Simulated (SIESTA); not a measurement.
The system is TiSe.

```
Se Ti
1.0
     3.55900    0.00000    0.00000
    -1.77950    3.08218    0.00000
     0.00000    0.00000    6.22000
Se Ti
2 2
Direct
  0.66667 0.33333 0.75000
  0.33333 0.66667 0.25000
  0.00000 0.00000 0.50000
  0.00000 0.00000 0.00000
```

| Quantity | Value |
| --- | --- |
| Program | SIESTA 5.4.2 |
| Task | single point |
| Functional | PBEsol |
| Potentials or basis | PseudoDojo 0.4 standard (PBEsol files) |
| Basis | DZP (energy shift 0.003 Ry; two zetas on semicore shells) |
| Grid cutoff | 800 Ry |
| Energy shift | 0.003 Ry |
| k mesh | 9 × 9 × 5 |
| Occupations | fermi-dirac, width 0.05 eV |
| Spin | no spin polarisation |

On this cell: pressure 2.2 GPa; largest force under 0.003 eV/Å; band gap on the k mesh none (metal or under the smearing width).

The same run follows on a disturbed copy (atoms moved at random, drawn with an rms of 0.05 Å):

```
CELL_PARAMETERS angstrom
3.55900 0.00000 0.00000
-1.77950 3.08218 0.00000
0.00000 0.00000 6.22000
ATOMIC_POSITIONS crystal
Se 0.65652 0.33864 0.74700
Se 0.33367 0.65990 0.24808
Ti 0.99902 0.99529 0.50362
Ti 0.98731 0.00609 0.99872
```

Task: What changes?

Result: The energy (extrapolated to zero smearing) moves by +8.3 meV/atom; pressure 2.5 GPa; largest force 0.521 eV/Å; band gap on the k mesh none (metal or under the smearing width).

Forces on the atoms (eV/Å):
```
Se   0.247 -0.168  0.247
Se  -0.348  0.210  0.138
Ti  -0.274  0.159 -0.413
Ti   0.374 -0.199  0.028
```

Stress tensor (GPa, compression positive):
```
-1.61  1.14  0.10
 1.14 -0.18 -0.07
 0.10 -0.07  9.20
```

Caveats: the basis of atomic orbitals isn't converged, which shifts pressures, moduli and gaps.

Time and hardware: of two timed runs behind this (PBEsol single point; inputs of 4 atoms), the shorter took 1.8 min of wall time and the longer 2 min, on one thread of Arm Neoverse V1. Launch command: `siesta TiSe.fdf > TiSe.out 2>&1`. The hosts were shared with other jobs.
